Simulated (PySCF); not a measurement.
# C2H4Ge (SMILES C#[C][GeH3]) at 6 levels

We compute a comparison of 6 runs (HF/STO-3G, HF/3-21G, HF/pcseg-2, PBE0/def2-SVP, TPSS/def2-TZVP, CCSD(T)/pcseg-1) of C2H4Ge. 

The results are computed with PySCF 2.14.0.

### Step 1. The molecule

The species is C2H4Ge (7 atoms), meant as a singlet with charge 0. As SMILES, `C#[C][GeH3]`. The shape is that of a PBE0-D4/def2-TZVP optimisation.

Bond lengths: C1–C2 1.205 Å, C2–Ge3 1.899 Å, C1–H4 1.066 Å, Ge3–H5 1.533 Å, Ge3–H6 1.533 Å, Ge3–H7 1.533 Å. Angles: C1–C2–Ge3 180.0°, C2–C1–H4 180.0°, C2–Ge3–H5 108.7°, C2–Ge3–H6 108.7°, C2–Ge3–H7 108.7°, H5–Ge3–H6 110.3°, H5–Ge3–H7 110.3°, H6–Ge3–H7 110.3°.

### Step 2. Energy and gradient at HF/STO-3G (run 1)

File job.py:

```python
# C#[C][GeH3]
from pyscf import gto, scf

mol = gto.Mole()
mol.atom = [
    ('C', (-0.810400, -1.833500, 0.129100)),
    ('C', (-0.318200, -0.736700, 0.047700)),
    ('Ge', (0.458400, 0.991600, -0.081000)),
    ('H', (-1.245800, -2.803700, 0.201200)),
    ('H', (0.128400, 1.576300, -1.459100)),
    ('H', (-0.127400, 1.876400, 1.025300)),
    ('H', (1.976100, 0.861500, 0.091000)),
]
mol.basis = 'sto-3g'
mol.max_memory = 1860
mol.spin = 0
mol.verbose = 4
mol.build()

mf = scf.RHF(mol)
mf.conv_tol = 1e-10
mf.kernel()
if not mf.converged:
    mf = mf.newton().run(mf.mo_coeff, mf.mo_occ)

etot = mf.e_tot
print('Final energy', etot)
grad = mf.nuc_grad_method().kernel()
dip = mf.dip_moment()
pop, q = mf.mulliken_pop()
```

Command:

```sh
$ OMP_NUM_THREADS=1 python job.py
```

Standard output:

```text
PySCF version 2.14.0

[... 59 lines left out ...]
converged SCF energy = -2128.81894957747
Final energy -2128.818949577467
[... 13 lines left out ...]
Dipole moment(X, Y, Z, Debye):  0.25460,  0.56588, -0.04218
[... 40 lines left out ...]
charge of    6H =     -0.11632
```

Run time: 3.9 s. Hardware: 1 thread of Intel Xeon at 2.50GHz (Skylake/Cascade Lake), shared host; peak memory 0.12 GiB.

### Step 3. Energy and forces at HF/3-21G (run 2)

File job.py:

```python
from pyscf import gto

mol = gto.Mole()
mol.atom = '''
C       -0.810400      -1.833500       0.129100
C       -0.318200      -0.736700       0.047700
Ge       0.458400       0.991600      -0.081000
H       -1.245800      -2.803700       0.201200
H        0.128400       1.576300      -1.459100
H       -0.127400       1.876400       1.025300
H        1.976100       0.861500       0.091000
'''
mol.max_memory = 1860
mol.basis = '3-21g'
mol.spin = 0
mol.verbose = 4
mol.build()

mf = mol.RHF()
mf.conv_tol = 1e-10
mf.kernel()
if not mf.converged:
    mf = mf.newton().run(mf.mo_coeff, mf.mo_occ)

e_tot = mf.e_tot
print('E = %.10f Eh' % e_tot)
grad = mf.nuc_grad_method().kernel()
mf.analyze()
```

Command:

```sh
$ OMP_NUM_THREADS=1 python job.py
```

Standard output:

```text
PySCF version 2.14.0

[... 79 lines left out ...]
Two-electron Coulomb Energy =         1082.080968363767170
[... 8 lines left out ...]
MO #6   energy= -11.1842777906278  occ= 2
[... 6 lines left out ...]
MO #13  energy= -1.57224348057782  occ= 2
[... 6 lines left out ...]
MO #20  energy= -0.536035701969099 occ= 2
[... 6 lines left out ...]
MO #27  energy= 0.167259216415479  occ= 0
[... 6 lines left out ...]
MO #34  energy= 0.432943967880422  occ= 0
[... 6 lines left out ...]
MO #41  energy= 1.21841803497381   occ= 0
[... 6 lines left out ...]
MO #48  energy= 2.29597161893006   occ= 0
[... 58 lines left out ...]
Dipole moment(X, Y, Z, Debye): -0.07233, -0.16297,  0.01192
```

Wall time 3.9 s (1 thread of Intel Xeon at 2.50GHz (Skylake/Cascade Lake), shared host); peak memory 0.12 GiB.

Runs 3 to 5 aren't shown in full; the table further down has their settings and results.

### Step 4. A single-point energy at CCSD(T)/pcseg-1 (run 6)

File job.py:

```python
from pyscf import gto, cc

mol = gto.M(
    atom=[
    ('C', (-0.810400, -1.833500, 0.129100)),
    ('C', (-0.318200, -0.736700, 0.047700)),
    ('Ge', (0.458400, 0.991600, -0.081000)),
    ('H', (-1.245800, -2.803700, 0.201200)),
    ('H', (0.128400, 1.576300, -1.459100)),
    ('H', (-0.127400, 1.876400, 1.025300)),
    ('H', (1.976100, 0.861500, 0.091000)),
],
    spin=0,
    basis='pcseg-1',
    verbose=3,
    max_memory=1860,
    charge=0,
)

hf = mol.RHF()
hf.conv_tol = 1e-10
hf.kernel()
if not hf.converged:
    hf = hf.newton().run(hf.mo_coeff, hf.mo_occ)

mycc = cc.CCSD(hf, frozen=11)
mycc.kernel()
e_t = mycc.ccsd_t()
energy = mycc.e_tot + e_t
print('E = %.10f Eh' % energy)
dip = hf.dip_moment()
pop, q = hf.mulliken_pop()
```

Command:

```sh
$ OMP_NUM_THREADS=1 python job.py
```

Standard output:

```text
converged SCF energy = -2153.06060759292
E(CCSD) = -2153.451873044378  E_corr = -0.3912654514573641
CCSD(T) correction = -0.0154279859648849
E = -2153.4673010303 Eh
Dipole moment(X, Y, Z, Debye): -0.01663, -0.03895,  0.00268
 ** Mulliken pop  **
pop of  0 C 1s            1.99650
pop of  0 C 2s            0.73288
pop of  0 C 3s            0.65755
pop of  0 C 2px           0.61457
pop of  0 C 2py           0.77070
pop of  0 C 2pz           0.57624
pop of  0 C 3px           0.34407
pop of  0 C 3py           0.17858
pop of  0 C 3pz           0.38467
pop of  0 C 3dxy          0.00923
pop of  0 C 3dyz          0.00861
pop of  0 C 3dz^2         0.00286
pop of  0 C 3dxz          0.00178
pop of  0 C 3dx2-y2       0.00945
pop of  1 C 1s            1.99651
pop of  1 C 2s            0.73818
pop of  1 C 3s            0.44746
pop of  1 C 2px           0.61928
pop of  1 C 2py           0.77069
pop of  1 C 2pz           0.58211
pop of  1 C 3px           0.38260
pop of  1 C 3py           0.23266
pop of  1 C 3pz           0.41938
pop of  1 C 3dxy          0.00852
pop of  1 C 3dyz          0.00849
pop of  1 C 3dz^2         0.00253
pop of  1 C 3dxz          0.00166
pop of  1 C 3dx2-y2       0.00893
pop of  2 Ge 1s           1.99993
pop of  2 Ge 2s           2.00119
pop of  2 Ge 3s           2.00083
pop of  2 Ge 4s           0.83700
pop of  2 Ge 5s           0.30364
pop of  2 Ge 2px          1.99962
pop of  2 Ge 2py          1.99957
pop of  2 Ge 2pz          1.99963
pop of  2 Ge 3px          1.99487
pop of  2 Ge 3py          1.99448
pop of  2 Ge 3pz          1.99496
pop of  2 Ge 4px          0.44292
pop of  2 Ge 4py          0.39884
pop of  2 Ge 4pz          0.45377
pop of  2 Ge 5px          0.34765
pop of  2 Ge 5py          0.22316
pop of  2 Ge 5pz          0.37830
pop of  2 Ge 3dxy         2.00434
pop of  2 Ge 3dyz         2.00413
pop of  2 Ge 3dz^2        2.00410
pop of  2 Ge 3dxz         2.00399
pop of  2 Ge 3dx2-y2      2.00429
pop of  2 Ge 4dxy         0.02995
pop of  2 Ge 4dyz         0.05500
pop of  2 Ge 4dz^2        0.04990
pop of  2 Ge 4dxz         0.01523
pop of  2 Ge 4dx2-y2      0.05920
pop of  3 H 1s            0.74558
pop of  3 H 2s            0.10171
pop of  3 H 2px           0.00566
pop of  3 H 2py           0.01422
pop of  3 H 2pz           0.00357
pop of  4 H 1s            0.74786
pop of  4 H 2s            0.25115
pop of  4 H 2px           0.00093
pop of  4 H 2py           0.00143
pop of  4 H 2pz           0.00599
pop of  5 H 1s            0.74786
pop of  5 H 2s            0.25116
pop of  5 H 2px           0.00160
pop of  5 H 2py           0.00265
pop of  5 H 2pz           0.00410
pop of  6 H 1s            0.74786
pop of  6 H 2s            0.25114
pop of  6 H 2px           0.00706
pop of  6 H 2py           0.00057
pop of  6 H 2pz           0.00072
 ** Mulliken atomic charges  **
charge of    0C =     -0.28769
charge of    1C =     -0.21900
charge of    2Ge =      0.39952
charge of    3H =      0.12926
charge of    4H =     -0.00737
charge of    5H =     -0.00737
charge of    6H =     -0.00736
```

Run time: 17 s. Hardware: 1 thread of Intel Xeon at 2.50GHz (Skylake/Cascade Lake), shared host; peak memory 0.28 GiB.

### Step 5. All runs side by side

| run | level | integration grid | task | frozen core orbitals | energy (Eh) | dipole moment (D) of the reference | HOMO energy (eV) | LUMO energy (eV) | wall time |
| --- | --- | --- | --- | --- | --- | --- | --- | --- | --- |
| 1 | HF/STO-3G | – | gradient | – | -2128.818950 | 0.62 | -8.69 | 10.22 | 3.9 s |
| 2 | HF/3-21G | – | gradient | – | -2142.907224 | 0.18 | -10.84 | 4.36 | 3.9 s |
| 3 | HF/pcseg-2 | – | gradient | – | -2153.396955 | 0.07 | -10.89 | 2.84 | 2.7 min |
| 4 | PBE0/def2-SVP | 5 | gradient | – | -2154.854812 | 0.01 | -8.12 | 0.38 | 46 s |
| 5 | TPSS/def2-TZVP | 5 | gradient | – | -2155.560899 | 0.00 | -7.00 | -0.55 | 2.3 min |
| 6 | CCSD(T)/pcseg-1 | – | energy | 11 | -2153.467301 | 0.04 | -10.93 | 3.77 | 17 s |

### Step 6. Results

```
                                           quantity           value
                                run 6: total energy  -2153.46730 Eh
        run 6: dipole moment (Hartree–Fock density)          0.04 D
         run 6: HOMO energy (Hartree–Fock orbitals)       -10.93 eV
         run 6: LUMO energy (Hartree–Fock orbitals)         3.77 eV
       run 6: HOMO–LUMO gap (Hartree–Fock orbitals)        14.69 eV
run 6: correlation energy (11 core orbitals frozen)      -406.7 mEh
                              run 6: (T) correction      -15.43 mEh
                               run 6: T1 diagnostic           0.011
```

In words: Among the runs that give it from their own density at one geometry, the dipole moment runs from 0.00 D (TPSS/def2-TZVP) to 0.62 D (HF/STO-3G). The two ends differ in method and basis. Among the like runs compared (one geometry, species and surroundings), the HOMO–LUMO gap runs from 6.45 eV (TPSS/def2-TZVP) to 18.92 eV (HF/STO-3G). Totals of different functionals can't be ranked against each other. In run 1 the basis is minimal, so dipoles, gaps and forces are rough. All runs together took 6.2 min, the longest 2.7 min.
